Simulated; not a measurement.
# Sb: what a guessed cell relaxes into, part 3 of 3

Where does this trial cell of Sb go when cell and atoms are let free?

DFT PBE, scalar-relativistic, plane waves, PAW. The steps go on from the part before.

**4. Final relaxation**

The end of the coarse run is made exact in the group found at a tolerance of 0.06 Å and reduced to its primitive cell.

The input, input.yaml:

```yaml
crystal:
  lattice:
    - [6.091179529, 0.0, 0.0]
    - [0.0, 6.091179529, 0.0]
    - [0.0, 0.0, 6.091179529]
  atoms:
    - { symbol: Sb, position: [0.5, 0.5, 0.0] }
    - { symbol: Sb, position: [0.0, 0.5, 0.5] }
    - { symbol: Sb, position: [0.5, 0.0, 0.5] }
    - { symbol: Sb, position: [0.5, 0.5, 0.5] }
    - { symbol: Sb, position: [0.5, 0.0, 0.0] }
    - { symbol: Sb, position: [0.0, 0.5, 0.0] }
    - { symbol: Sb, position: [0.0, 0.0, 0.5] }
basis:
  ecutwfc: 420
kpoints:
  mp_grid: { grid: [6, 6, 6] }
hamiltonian:
  xc: pbe
scf:
  occupations: { method: gaussian, width: 0.1 }
output:
  forces: true
  stress: true
  eigenvalues: true
relax:
  adjacent_minimum: "off"
  f_tol: 0.01
  max_steps: 80
  cell: { stress_tol: 0.05 }
```

The run is started by

```
$ dft run input.yaml --threads 1 --pin off --max-ram 2048MiB --backend cpu --events-out ev --progress --plain --runs-dir out
```

The program printed:

```text
Warning: RAYON_NUM_THREADS=1 ignored (pool sized by the plan → 1); use --threads N
Engine: dft, x86_64-unknown-linux-gnu
Pseudopotentials: kind: paw
Pseudopotential: Sb, paw, valence charge 15, recommended cutoff 420 eV (normal), Sb.paw
Functional definition: PBE
  parameter kappa = 0.804
  parameter beta = 0.06672455060314922
  exchange = pbe_x(kappa = kappa, mu = beta*pi^2/3)
  correlation = pbe_c(beta = beta)
Crystal: 7 atoms, lattice volume = 225.998 Å³
Basis set: ecut = 420 eV, 4385 PW (Γ), exchange–correlation on 90×90×90 points (8 copies of the dense FFT grid, shifted against one another)
Bands: 63, of which v1, the nominal top of the filled ones, is band 53 counted from 1 (52 counted from 0)
Symmetry: 48 space group operations
Space group: Pm-3m (ITA 221), of the structure as read, at distance tolerance 6.1e-5 Å
k-points: 20 of 216
Non-local potential: Sb, projectors of the file, l = 0: 2, l = 1: 2, l = 2: 2, l = 3: 2
PAW form: soft (Blöchl's): semilocal exchange-correlation on the pseudo side does not see the compensation charge
PAW one-centre angular grid: Sb, 590 points (default); XC on 64 Gauss nodes
Initial density: superposition of atomic densities (neutral atoms: chi_scale 0, normalization atom), corrected by the library's trained network
Initial wavefunctions: pseudopotential atomic-orbital guess
Functional: x = pbe(κ = 0.804, μ = 0.2195149727645171), c = pbe(β = 0.06672455060314922)
SCF iter   1: F=—  HF=-45389.458363 eV  |F-HF|=—  |Δ(HF+E_count)|=         —  Δρ=3.69e-3  dr2=1.05e-1  ethr=1.77e-3  ⟨swp⟩=6.8  Hψ=4851  notcnv=0  defer=3
preconditioner: auto → LDOS  [metal: Δε(μ)=0.053 eV  Ē_g=7.681 eV  σ=0.100 eV  W_gap=0.28  n_scr=56 (ndim 8)  ℏωp=14.6 eV  f_vac=0.022  D(μ)=6.76/eV (n_scr^D=56)  β→1.0]
SCF iter   2: F=—  HF=-45389.435681 eV  |F-HF|=—  |Δ(HF+E_count)|=   2.27e-2  Δρ=1.13e-3  dr2=4.68e-3  ethr=1.00e-4  ⟨swp⟩=1.9  Hψ=1589  notcnv=0  defer=7
SCF iter   3: F=—  HF=-45389.435198 eV  |F-HF|=—  |Δ(HF+E_count)|=   4.82e-4  Δρ=4.31e-4  dr2=3.64e-4  ethr=4.46e-6  ⟨swp⟩=2.0  Hψ=2259  notcnv=0  defer=7
SCF iter   4: F=—  HF=-45389.435032 eV  |F-HF|=—  |Δ(HF+E_count)|=   1.67e-4  Δρ=9.27e-5  dr2=2.94e-5  ethr=3.47e-7  ⟨swp⟩=2.0  Hψ=2255  notcnv=0  defer=7
SCF iter   5: F=—  HF=-45389.434991 eV  |F-HF|=—  |Δ(HF+E_count)|=   4.06e-5  Δρ=1.81e-5  dr2=8.00e-7  ethr=2.80e-8  ⟨swp⟩=2.0  Hψ=2258  notcnv=0  defer=7
SCF iter   6: F=-45389.434992 eV  HF=-45389.434992 eV  |F-HF|=2.14e-9  |Δ(HF+E_count)|=   6.03e-7  Δρ=4.32e-6  dr2=7.72e-8  ethr=9.52e-11  ⟨swp⟩=10.7  Hψ=5714  notcnv=0
SCF 1 converged in 6 iterations: F = -45389.434992 eV  dr2 = 7.72e-8
relax step   1: F+E_penalty+E_count = -45389.43499170 eV  Δ(F+E_penalty+E_count) = +0.000e0 eV  max|allowed force component| = 2.765e-29 eV/Å  Δτ_max = 0.0000 Å  P = +0.732 GPa  Ω = 225.998 Å³  (6 SCF iters, dr2 threshold 1.00e-7 eV, accepted)
Crystal: 7 atoms, lattice volume = 231.517 Å³
Basis set: ecut = 420 eV, 4553 PW (Γ), exchange–correlation on 90×90×90 points (8 copies of the dense FFT grid, shifted against one another)
Initial density: handed on by an earlier stage of this run
Initial wavefunctions: those handed on with the density
iter 1 solved again at ethr=9.78e-7 eV; its pass at ethr=3.10e-3 eV (dr2=1.03e-3 eV) is discarded
SCF iter   1: F=—  HF=-45389.438970 eV  |F-HF|=—  |Δ(HF+E_count)|=         —  Δρ=4.47e-4  dr2=8.74e-4  ethr=9.78e-7  ⟨swp⟩=3.0  Hψ=7185  notcnv=0
preconditioner: auto → LDOS  [metal: Δε(μ)=0.035 eV  Ē_g=7.570 eV  σ=0.100 eV  W_gap=0.19  n_scr=56 (ndim 8)  ℏωp=14.4 eV  f_vac=0.023  D(μ)=7.44/eV (n_scr^D=56)  β→1.0]
SCF iter   2: F=—  HF=-45389.438989 eV  |F-HF|=—  |Δ(HF+E_count)|=   1.87e-5  Δρ=1.18e-4  dr2=6.11e-5  ethr=8.32e-7  ⟨swp⟩=2.0  Hψ=1360  notcnv=0
SCF iter   3: F=—  HF=-45389.438956 eV  |F-HF|=—  |Δ(HF+E_count)|=   3.34e-5  Δρ=2.73e-5  dr2=4.15e-6  ethr=5.82e-8  ⟨swp⟩=2.0  Hψ=1603  notcnv=0
SCF iter   4: F=-45389.438956 eV  HF=-45389.438956 eV  |F-HF|=2.83e-7  |Δ(HF+E_count)|=   2.61e-7  Δρ=9.84e-6  dr2=4.63e-7  ethr=6.67e-10  ⟨swp⟩=7.8  Hψ=5138  notcnv=0
SCF 2 converged in 4 iterations: F = -45389.438956 eV  dr2 = 4.63e-7
relax step   2: F+E_penalty+E_count = -45389.43895565 eV  Δ(F+E_penalty+E_count) = -3.964e-3 eV  max|allowed force component| = 2.074e-29 eV/Å  Δτ_max = 0.0000 Å  P = -0.416 GPa  Ω = 231.517 Å³  energy of the carried Pulay correction = -1.048e-3 eV  (4 SCF iters, dr2 threshold 7.00e-7 eV, accepted)
Crystal: 7 atoms, lattice volume = 229.486 Å³
Basis set: ecut = 420 eV, 4457 PW (Γ), exchange–correlation on 90×90×90 points (8 copies of the dense FFT grid, shifted against one another)
iter 1 solved again at ethr=7.50e-7 eV; its pass at ethr=3.10e-3 eV (dr2=7.87e-4 eV) is discarded
SCF iter   1: F=—  HF=-45389.442093 eV  |F-HF|=—  |Δ(HF+E_count)|=         —  Δρ=1.58e-4  dr2=1.04e-4  ethr=7.50e-7  ⟨swp⟩=3.0  Hψ=5804  notcnv=0
preconditioner: auto → LDOS  [metal: Δε(μ)=0.015 eV  Ē_g=7.606 eV  σ=0.100 eV  W_gap=0.09  n_scr=56 (ndim 8)  ℏωp=14.5 eV  f_vac=0.023  D(μ)=7.41/eV (n_scr^D=56)  β→1.0]
SCF iter   2: F=—  HF=-45389.442063 eV  |F-HF|=—  |Δ(HF+E_count)|=   2.96e-5  Δρ=4.10e-5  dr2=7.56e-6  ethr=9.94e-8  ⟨swp⟩=2.0  Hψ=1473  notcnv=0
SCF iter   3: F=—  HF=-45389.442064 eV  |F-HF|=—  |Δ(HF+E_count)|=   5.08e-7  Δρ=1.19e-5  dr2=6.78e-7  ethr=7.20e-9  ⟨swp⟩=2.0  Hψ=1690  notcnv=0
SCF iter   4: F=-45389.442064 eV  HF=-45389.442064 eV  |F-HF|=6.62e-8  |Δ(HF+E_count)|=   3.58e-8  Δρ=5.26e-6  dr2=8.74e-8  ethr=4.12e-10  ⟨swp⟩=7.2  Hψ=4951  notcnv=0
SCF 3 converged in 4 iterations: F = -45389.442064 eV  dr2 = 8.74e-8
relax step   3: F+E_penalty+E_count = -45389.44206385 eV  Δ(F+E_penalty+E_count) = -3.108e-3 eV  max|allowed force component| = 4.027e-29 eV/Å  Δτ_max = 0.0000 Å  P = -0.011 GPa  Ω = 229.486 Å³  energy of the carried Pulay correction = -6.655e-4 eV  (4 SCF iters, dr2 threshold 4.32e-7 eV, accepted)
Initial wavefunctions: pseudopotential atomic-orbital guess (no wavefunctions were taken with the density)
iter 1 solved again at ethr=2.23e-7 eV; its pass at ethr=3.10e-3 eV (dr2=2.34e-4 eV) is discarded
SCF iter   1: F=—  HF=-45389.442737 eV  |F-HF|=—  |Δ(HF+E_count)|=         —  Δρ=1.34e-5  dr2=1.25e-7  ethr=2.23e-7  ⟨swp⟩=3.0  Hψ=7779  notcnv=0
eigensolver tolerance schedule: the retry pair's looser diagonalisation over-reported the residual by 1877.12 of it (diagonalisation noise at 0.16 of the residual, at the tolerance the schedule requests for it); recorded, not acted on — ethr = c·dr2/N_el stays at c = 1.0e-1
preconditioner: auto → LDOS  [metal: Δε(μ)=0.014 eV  Ē_g=7.606 eV  σ=0.100 eV  W_gap=0.08  n_scr=56 (ndim 8)  ℏωp=14.5 eV  f_vac=0.023  D(μ)=7.41/eV (n_scr^D=56)  β→1.0]
SCF iter   2: F=—  HF=-45389.442699 eV  |F-HF|=—  |Δ(HF+E_count)|=   3.75e-5  Δρ=3.90e-6  dr2=4.68e-8  ethr=1.19e-10  ⟨swp⟩=3.0  Hψ=2566  notcnv=0
SCF iter   3: F=—  HF=-45389.442699 eV  |F-HF|=—  |Δ(HF+E_count)|=   1.71e-8  Δρ=9.52e-7  dr2=1.98e-9  ethr=4.45e-11  ⟨swp⟩=2.0  Hψ=2299  notcnv=0
SCF iter   4: F=—  HF=-45389.442699 eV  |F-HF|=—  |Δ(HF+E_count)|=   1.11e-9  Δρ=2.44e-7  dr2=2.20e-10  ethr=1.88e-12  ⟨swp⟩=2.0  Hψ=2304  notcnv=0
SCF iter   5: F=-45389.442699 eV  HF=-45389.442699 eV  |F-HF|=7.28e-12  |Δ(HF+E_count)|=  7.28e-11  Δρ=8.63e-8  dr2=2.12e-11  ethr=1.00e-12  ⟨swp⟩=7.5  Hψ=4747  notcnv=0
SCF 4 converged in 5 iterations: F = -45389.442699 eV  dr2 = 2.12e-11
relax step   4: F+E_penalty+E_count = -45389.44269912 eV  Δ(F+E_penalty+E_count) = -6.353e-4 eV  max|allowed force component| = 1.627e-29 eV/Å  Δτ_max = 0.0000 Å  P = -0.013 GPa  Ω = 229.486 Å³  stress off target by 1.27e-2 GPa  SCF on the basis re-selected at this cell (its energy is not comparable with the rows above)  (5 SCF iters)
basis re-selected at this cell: Δ(F+E_penalty+E_count) = -6.353e-4 eV, ΔP = -0.002 GPa vs the last step (what re-selecting the basis moved, of the pressure what is left beyond the Pulay correction that the steps carried, after the strain that the cell walked since its last selection, with what the two solves' SCF thresholds leave and, on support functions, any second-order correction that the steps lacked; it is no measure of the basis error at this ecutwfc). This SCF's stress stands 1.27e-2 GPa from its target on what of the cell is left free (relax.cell.stress_tol is 5.00e-2 GPa) and its largest allowed force component is 1.63e-29 eV/Å (relax.f_tol is 1.00e-2 eV/Å): within both
SCF converged after 5 iterations
Free energy (F): -45389.442699 eV
Harris-Foulkes:  -45389.442699 eV  (|F-HF|=7.28e-12)
Internal energy: -45389.405637 eV  (E = F + TS)
E sigma→0 (E₀):  -45389.424168 eV
Entropy (-TS):   -0.037062 eV (-5.295 meV/atom)
Fermi energy:    8.620587 eV
--- Per-component energies (eV) ---
  E_band       = -1309.067212
  E_kinetic    = 1443.672079
  E_local      = -12071.533673  (includes V_loc(G=0)·N_el)
  E_nonlocal   = 2533.555156
  E_hartree    = 5456.220585
  E_xc         = -966.325488
  E_vxc        = -669.931406  (∫ρ·V_xc dr)
  E_paw        = -32025.353792  (= ΣΔE_a)
  E_vpaw       = -3457.270011  (= ΣTr[D̂ρ^β])
  E_aug_tail   = -0.000010  (compensation charges beyond the density's cutoff)
  E_ewald      = -9759.640493
  E_smearing   = -0.037062  (= −TS)
  E_closure    = 0.000000  (closes the sum)
  Σ components = -45389.442699   (vs F -45389.442699, Δ=0.00e0)
--- Forces (eV/Å), atoms counted from 1 ---
  atom   1  Sb     0.00000000    -0.00000000     0.00000000
  atom   2  Sb     0.00000000     0.00000000     0.00000000
  atom   3  Sb     0.00000000    -0.00000000     0.00000000
  atom   4  Sb    -0.00000000     0.00000000    -0.00000000
  atom   5  Sb     0.00000000     0.00000000     0.00000000
  atom   6  Sb     0.00000000     0.00000000     0.00000000
  atom   7  Sb     0.00000000     0.00000000    -0.00000000
  max |Σ_I F_I| component: 3.34e-29 eV/Å
--- Stress (GPa, compression-positive) ---
       -0.012683       0.000000      -0.000000
        0.000000      -0.012683       0.000000
       -0.000000       0.000000      -0.012683
  P = ⅓ Tr σ = -0.0127 GPa (-0.127 kbar)
--- Band table (eV; the first three rows and the last of 20) ---
  k-point 0: bands = ["-20.6429", "-20.6429", "-20.6303", "-20.5849", "-20.5849", "-20.5582", "-20.5582", "-20.5582", "-20.5371", "-20.5266", "-20.5266", "-20.5266", "-20.5106", "-20.5106", "-20.5106", "-20.4750", "-20.4750", "-20.4750", "-20.4621", "-20.4621", "-20.4253", "-20.4253", "-20.4253", "-20.3961", "-20.3961", "-20.3961", "-20.3891", "-20.3891", "-20.3891", "-20.3792", "-20.3590", "-20.3590", "-20.3498", "-20.3498", "-20.3481", "-3.6131", "-1.3183", "-1.3183", "-0.1893", "1.4541", "1.4541", "3.2543", "3.2543", "3.2543", "3.6648", "5.0709", "5.0709", "5.0709", "6.0262", "6.0262", "6.0262", "8.8894", "8.8894", "8.8894", "11.2390", "11.2390", "11.2390", "12.6180", "12.6180", "12.6180", "12.9366", "14.2970", "14.2970"]
  k-point 1: bands = ["-20.6422", "-20.6323", "-20.6248", "-20.5848", "-20.5784", "-20.5581", "-20.5543", "-20.5543", "-20.5359", "-20.5266", "-20.5251", "-20.5251", "-20.5113", "-20.5113", "-20.5106", "-20.4757", "-20.4757", "-20.4750", "-20.4658", "-20.4584", "-20.4277", "-20.4277", "-20.4253", "-20.3966", "-20.3966", "-20.3961", "-20.3901", "-20.3901", "-20.3891", "-20.3802", "-20.3681", "-20.3647", "-20.3547", "-20.3529", "-20.3496", "-3.5189", "-1.5107", "-1.2140", "-0.2688", "1.0643", "1.4273", "3.2228", "3.3387", "3.3387", "3.8599", "4.9969", "4.9969", "5.7069", "5.9342", "5.9342", "6.7103", "8.7281", "8.7281", "8.8006", "11.3231", "11.3902", "11.6716", "11.6716", "12.6881", "12.6881", "13.1593", "13.3205", "13.7948"]
  k-point 2: bands = ["-20.6415", "-20.6126", "-20.6049", "-20.5844", "-20.5669", "-20.5580", "-20.5442", "-20.5442", "-20.5377", "-20.5267", "-20.5222", "-20.5222", "-20.5163", "-20.5163", "-20.5105", "-20.4755", "-20.4755", "-20.4750", "-20.4669", "-20.4457", "-20.4333", "-20.4333", "-20.4252", "-20.3994", "-20.3979", "-20.3979", "-20.3962", "-20.3918", "-20.3918", "-20.3892", "-20.3891", "-20.3801", "-20.3601", "-20.3547", "-20.3498", "-3.2556", "-2.0050", "-0.9064", "-0.2835", "0.3348", "1.3848", "2.6545", "3.5621", "3.5621", "4.7309", "4.7309", "5.2215", "5.8508", "5.8508", "7.1698", "7.7763", "8.4295", "8.4295", "8.8686", "9.5002", "11.1074", "11.5497", "12.5093", "12.7100", "12.7100", "12.9514", "12.9514", "13.0789"]
  k-point 19: bands = ["-20.5304", "-20.5304", "-20.5304", "-20.5212", "-20.5212", "-20.5212", "-20.5154", "-20.5140", "-20.5140", "-20.5140", "-20.5138", "-20.5138", "-20.5129", "-20.5129", "-20.5129", "-20.5037", "-20.5037", "-20.4949", "-20.4949", "-20.4949", "-20.4568", "-20.4568", "-20.4568", "-20.4480", "-20.4464", "-20.4464", "-20.3995", "-20.3995", "-20.3995", "-20.3985", "-20.3985", "-20.3985", "-20.3893", "-20.3893", "-20.3893", "-1.3047", "-1.2589", "-1.2589", "-1.2589", "-0.7669", "-0.7669", "-0.7669", "5.7696", "8.0349", "8.0349", "8.1260", "8.1260", "8.1260", "8.1483", "8.1483", "8.1483", "8.1850", "8.1850", "8.1850", "8.8777", "8.8777", "8.8777", "9.0095", "9.2813", "9.2813", "9.2813", "9.3349", "9.3349"]
--- Relaxed structure (3 steps of the walk, 3 accepted, 1 SCFs on fresh bases) ---
  F+E_penalty+E_count = -45389.44269912 eV   max|allowed force component| = 1.627e-29 eV/Å   (the final SCF, on the basis selected at the relaxed cell)
  cell:  # Å, volume = 229.4860 Å³
    - [6.122358078541863, -2.808647835564719e-34, 5.135813185032629e-34]
    - [-2.808647835564719e-34, 6.122358078541863, 0.0]
    - [5.135813185032629e-34, 0.0, 6.122358078541863]
  atoms:
    - { symbol: Sb, position: [0.5, 0.5, -1.2663559196416823e-47] }
    - { symbol: Sb, position: [8.464645836861984e-47, 0.5, 0.5] }
    - { symbol: Sb, position: [0.5, -1.848617711735267e-46, 0.5] }
    - { symbol: Sb, position: [0.5, 0.5, 0.5] }
    - { symbol: Sb, position: [0.5, 8.832685537441679e-47, -7.868619306511424e-48] }
    - { symbol: Sb, position: [-5.554272344042592e-47, 0.5, 3.0468423236678134e-47] }
    - { symbol: Sb, position: [-6.512458492610644e-47, -1.6090066203639014e-46, 0.5] }
```

Run time: 38 s. Hardware: 1 thread of Intel Xeon 6975P-C (Granite Rapids), shared host; peak memory 0.62 GiB.

The steps of the relaxation:

| step | E - E(step 1) (eV/cell) | largest force component (eV/Å) | pressure (GPa) | volume (Å³) |
| --- | --- | --- | --- | --- |
| 1 | 0.0000 | 0.0000 | 0.73 | 226.00 |
| 2 | -0.0040 | 0.0000 | -0.42 | 231.52 |
| 3 | -0.0071 | 0.0000 | -0.01 | 229.49 |
| 4 | -0.0077 | 0.0000 | -0.01 | 229.49 |

Step 1 is the start. Step 4 repeats the geometry before it on a plane-wave basis chosen anew for that cell, so its energy need not be comparable with the rows above.

|  | before | after | change |
| --- | --- | --- | --- |
| a (Å) | 6.091 | 6.122 | +0.5 % |
| b (Å) | 6.091 | 6.122 | +0.5 % |
| c (Å) | 6.091 | 6.122 | +0.5 % |
| volume (Å³/atom) | 32.29 | 32.78 | +1.5 % |
| shortest distance (Å) | 3.046 | 3.061 | +0.5 % |
| space group (0.01 Å) | Pm-3m | Pm-3m | same |

The run keeps the 48 symmetry operations of the start, so it could not have lowered the symmetry.

**5. Changed: mp_grid.grid [9, 9, 9]**

Edit input.yaml of step 4 so:

```diff
@@ -2,5 +2,5 @@
   lattice:
-    - [6.091179529, 0.0, 0.0]
-    - [0.0, 6.091179529, 0.0]
-    - [0.0, 0.0, 6.091179529]
+    - [6.1223580785, 0.0, 0.0]
+    - [0.0, 6.1223580785, 0.0]
+    - [0.0, 0.0, 6.1223580785]
   atoms:
@@ -16,3 +16,3 @@
 kpoints:
-  mp_grid: { grid: [6, 6, 6] }
+  mp_grid: { grid: [9, 9, 9] }
 hamiltonian:
@@ -23,8 +23,3 @@
   forces: true
+  eigenvalues: true
   stress: true
-  eigenvalues: true
-relax:
-  adjacent_minimum: "off"
-  f_tol: 0.01
-  max_steps: 80
-  cell: { stress_tol: 0.05 }
```

The run is started by

```
$ dft run input.yaml --threads 1 --pin off --max-ram 2048MiB --backend cpu --events-out ev --progress --plain --runs-dir out
```

The program printed, shortened:

```text
Warning: RAYON_NUM_THREADS=1 ignored (pool sized by the plan → 1); use --threads N
[...]
[... 3 set-up lines as earlier in the session ...]
[...]
Crystal: 7 atoms, lattice volume = 229.486 Å³
Basis set: ecut = 420 eV, 4457 PW (Γ), exchange–correlation on 90×90×90 points (8 copies of the dense FFT grid, shifted against one another)
[...]
  atom   4  Sb     0.00000000    -0.00000000     0.00000000
  atom   5  Sb     0.00000000    -0.00000000     0.00000000
  atom   6  Sb     0.00000000    -0.00000000    -0.00000000
  atom   7  Sb     0.00000000    -0.00000000     0.00000000
[...]
--- Stress (GPa, compression-positive) ---
        0.001455      -0.000000       0.000000
        0.000000       0.001455       0.000000
       -0.000000       0.000000       0.001455
  P = ⅓ Tr σ = 0.0015 GPa (0.015 kbar)
--- Band table (eV; the first three rows and the last of 35) ---
[...]
```

Run time: 14 s. Hardware: 1 thread of Intel Xeon 6975P-C (Granite Rapids), shared host; peak memory 0.71 GiB.

```tsv
run	ending	energy change	pressure (GPa)	gap (eV)	force (eV/Å)	cycles	time
step 4	converged	0	0.0	0.00	0.00	-	38 s
variant	converged	-4.1 meV/atom	0.0	0.00	0.00	6	14 s
```

Changing the k-point mesh moves the energy by -4.1 meV/atom. Sampling errors of the energy have no fixed sign.

**6. Outcome**

What follows sums up all 3 parts. Changes of volume or cell count from the first structure of part 1.

| quantity | value |
| --- | --- |
| symmetry at the end (tolerance 0.05 Å) | space group Pm-3m (No. 221) |
| conventional cell | a = 6.122 Å, b = 6.122 Å, c = 6.122 Å, α = 90.00°, β = 90.00°, γ = 90.00° |
| volume | 32.78 Å³/atom |
| energy over the standard state | +0.28 eV/atom |
| gap on the mesh | none (metal) |

What this shows: The space group Pm-3m (No. 221) is kept, and the volume per atom grows by 33.5 % from the first guess. It lies above the element's standard state, so it is metastable at best. No finished test with a distortion of lower symmetry is shown, so the end may be a saddle point. The runs treat Sb without spin-orbit coupling.
